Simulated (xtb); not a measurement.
**SiNH4SeF (SMILES N[SiH](F)[SeH]) at 3 levels**

Wanted: a comparison of 3 runs (GFN-FF, GFN2-xTB, GFN1-xTB) of SiNH4SeF. 

Program for the calculation: xtb 6.7.1.

5 further runs of the same task are left out: 1 for a known fault of the program, 1 that didn't finish, 3 set aside as unsound or not needed.

### 1 The system as given

SiNH4SeF has 8 atoms, charge 0, and is taken as a singlet. As SMILES, `N[SiH](F)[SeH]`. The coordinates come from a PBE0-D4/def2-TZVP relaxation. This is one conformer, not always the lowest.

Bond lengths: N1–Si2 1.695 Å, Si2–F3 1.597 Å, Si2–Se4 2.261 Å, N1–H5 1.005 Å, N1–H6 1.007 Å, Si2–H7 1.481 Å, Se4–H8 1.469 Å. Angles: N1–Si2–F3 105.7°, N1–Si2–Se4 109.2°, F3–Si2–Se4 113.9°, N1–Si2–H7 118.3°, F3–Si2–H7 105.0°, Se4–Si2–H7 104.9°, Si2–N1–H5 121.5°, Si2–N1–H6 121.9°, Si2–Se4–H8 92.3°, H5–N1–H6 113.0°.

### 2 Energy and forces at GFN-FF (run 1)

Input file start.xyz:

```xyz
8
start
N     -0.34190     1.11760    -0.25570
Si     0.64330    -0.19330     0.17170
F      0.88400    -0.05940     1.74430
Se    -0.37390    -2.11900    -0.43720
H     -0.87140     1.12030    -1.11000
H     -0.18900     2.04080     0.11590
H      1.99890    -0.27400    -0.41910
H     -1.65780    -1.69010     0.13430
```

The run is started by

```bash
$ xtb start.xyz --grad --gff --parallel 1 > run.log
```

The log of the run:

```text
* xtb version 6.7.1
[...]
         ::                     SUMMARY                     ::
         :::::::::::::::::::::::::::::::::::::::::::::::::::::
         :: total energy              -0.800607910064 Eh    ::
         :: gradient norm              0.044536790979 Eh/a0 ::
         ::.................................................::
         :: bond energy               -0.804199370978 Eh    ::
         :: angle energy               0.017218060303 Eh    ::
         :: torsion energy             0.001232633333 Eh    ::
         :: repulsion energy           0.049247920140 Eh    ::
         :: electrostat energy        -0.060520825021 Eh    ::
         :: dispersion energy         -0.003492711117 Eh    ::
         :: HB energy                 -0.000000113559 Eh    ::
         :: XB energy                  0.000000000000 Eh    ::
         :: bonded atm energy         -0.000093503165 Eh    ::
         :: external energy            0.000000000000 Eh    ::
         :: add. restraining           0.000000000000 Eh    ::
         :: total charge              -0.000000000000 e     ::
[...]
molecular dipole:
                 x           y           z       tot (Debye)
 q only:       -0.278       0.398      -0.967       2.749
           -------------------------------------------------
          | TOTAL ENERGY               -0.800607910064 Eh   |
          | GRADIENT NORM               0.044536790979 Eh/α |
           -------------------------------------------------
########################################################################
[WARNING] Runtime exception occurred
-1- gfnff_setup: Could not read topology file.
########################################################################
[...]
```

Standard error:

```text
normal termination of xtb
```

Run time: 0.027 s. Hardware: 1 thread of Intel Xeon Platinum 8259CL at 2.50GHz (Skylake/Cascade Lake), shared host.

### 3 Energy and forces at GFN2-xTB (run 2)

Input file mol.coord:

```
$coord
     -0.646097362010      2.111957916882     -0.483202970067  n
      1.215660815972     -0.365284059890      0.324465975598  si
      1.670517894169     -0.112249731803      3.296249279185  f
     -0.706568597998     -4.004329658082     -0.826188261686  se
     -1.646707344999      2.117060177418     -2.097595998335  h
     -0.357158237554      3.856553075136      0.219019257844  h
      3.777373550514     -0.517784958147     -0.791984218831  h
     -3.132787969405     -3.193826123230      0.253790218537  h
$end
```

The run is started by

```bash
$ xtb --json --grad -- mol.coord | tee run.log
```

The log of the run:

```text
* xtb version 6.7.1
[...]
          :  # basis functions                  32          :
[...]
          :  # electrons                        26          :
[...]
          :  Hamiltonian                  GFN2-xTB          :
[...]
          :  net charge                          0          :
          :  unpaired electrons                  0          :
[...]
   *** convergence criteria satisfied after 13 iterations ***
[...]
         ::                     SUMMARY                     ::
         :::::::::::::::::::::::::::::::::::::::::::::::::::::
         :: total energy             -14.697163665836 Eh    ::
         :: gradient norm              0.029318824437 Eh/a0 ::
         :: HOMO-LUMO gap              4.482443237189 eV    ::
         ::.................................................::
         :: SCC energy               -14.788187905424 Eh    ::
         :: -> isotropic ES            0.041139911230 Eh    ::
         :: -> anisotropic ES          0.001741294715 Eh    ::
         :: -> anisotropic XC          0.000569723235 Eh    ::
         :: -> dispersion             -0.004735448846 Eh    ::
         :: repulsion energy           0.091024239588 Eh    ::
         :: add. restraining           0.000000000000 Eh    ::
         :: total charge               0.000000000000 e     ::
         :::::::::::::::::::::::::::::::::::::::::::::::::::::
[...]
        13        2.0000           -0.3802770             -10.3479 (HOMO)
        14                         -0.2155503              -5.8654 (LUMO)
[...]
          | TOTAL ENERGY              -14.697163665836 Eh   |
          | GRADIENT NORM               0.029318824437 Eh/α |
          | HOMO-LUMO GAP               4.482443237189 eV   |
           -------------------------------------------------
[...]
```

Standard error:

```text
normal termination of xtb
```

Wall time 0.047 s (1 thread of Intel Xeon Platinum 8259CL at 2.50GHz (Skylake/Cascade Lake), shared host).

### 4 Energy and forces at GFN1-xTB (run 3)

Input file input.inp:

```
$chrg 0
$spin 0
$end
```

Input file start.xyz:

```xyz
8

N     -0.341900     1.117600    -0.255700
Si     0.643300    -0.193300     0.171700
F      0.884000    -0.059400     1.744300
Se    -0.373900    -2.119000    -0.437200
H     -0.871400     1.120300    -1.110000
H     -0.189000     2.040800     0.115900
H      1.998900    -0.274000    -0.419100
H     -1.657800    -1.690100     0.134300
```

The run is started by

```bash
$ xtb start.xyz --gfn 1 --json --grad --input input.inp | tee run.log
```

The log of the run:

```text
* xtb version 6.7.1
[...]
          :  # basis functions                  36          :
[...]
          :  # electrons                        26          :
[...]
          :  Hamiltonian                  GFN1-xTB          :
[...]
          :  net charge                          0          :
          :  unpaired electrons                  0          :
[...]
   *** convergence criteria satisfied after 10 iterations ***
[...]
         ::                     SUMMARY                     ::
         :::::::::::::::::::::::::::::::::::::::::::::::::::::
         :: total energy             -15.864038792394 Eh    ::
         :: gradient norm              0.042479005806 Eh/a0 ::
         :: HOMO-LUMO gap              6.107173620268 eV    ::
         ::.................................................::
         :: SCC energy               -15.951989012452 Eh    ::
         :: -> electrostatic           0.031994978611 Eh    ::
         :: repulsion energy           0.090584959405 Eh    ::
         :: dispersion energy         -0.002634739347 Eh    ::
         :: halogen bond corr.         0.000000000000 Eh    ::
         :: add. restraining           0.000000000000 Eh    ::
         :: total charge              -0.000000000000 e     ::
         :::::::::::::::::::::::::::::::::::::::::::::::::::::
[...]
        13        2.0000           -0.3828925             -10.4190 (HOMO)
        14                         -0.1584580              -4.3119 (LUMO)
[...]
          | TOTAL ENERGY              -15.864038792394 Eh   |
          | GRADIENT NORM               0.042479005806 Eh/α |
          | HOMO-LUMO GAP               6.107173620268 eV   |
           -------------------------------------------------
[...]
```

Standard error:

```text
normal termination of xtb
```

Wall time 0.055 s (1 thread of Intel Xeon Platinum 8259CL at 2.50GHz (Skylake/Cascade Lake), shared host).

### 5 Overview of the runs

```tsv
run	level	energy (Eh)	dipole moment (D)	dispersion energy (kJ/mol)	largest force (eV/Å)	wall time
1	GFN-FF	-0.800608	2.75	-9.17	1.580	0.027 s
2	GFN2-xTB	-14.697164	3.65	-12.43	1.080	0.047 s
3	GFN1-xTB	-15.864039	2.82	-6.92	1.765	0.055 s
```

### 6 Summary of results

```
                       quantity         value
            run 3: total energy  -15.86404 Eh
           run 3: dipole moment        2.82 D
             run 3: HOMO energy     -10.42 eV
             run 3: LUMO energy      -4.31 eV
           run 3: HOMO–LUMO gap       6.11 eV
       run 3: dispersion energy  -6.92 kJ/mol
run 3: largest force on an atom    1.765 eV/Å
```

In words: The dipole moment (its size) runs from 2.75 D (GFN-FF) to 3.65 D (GFN2-xTB). Force-field and semi-empirical energies have zeros of their own, so their totals don't compare. All runs together took 0.13 s, the longest 0.055 s.
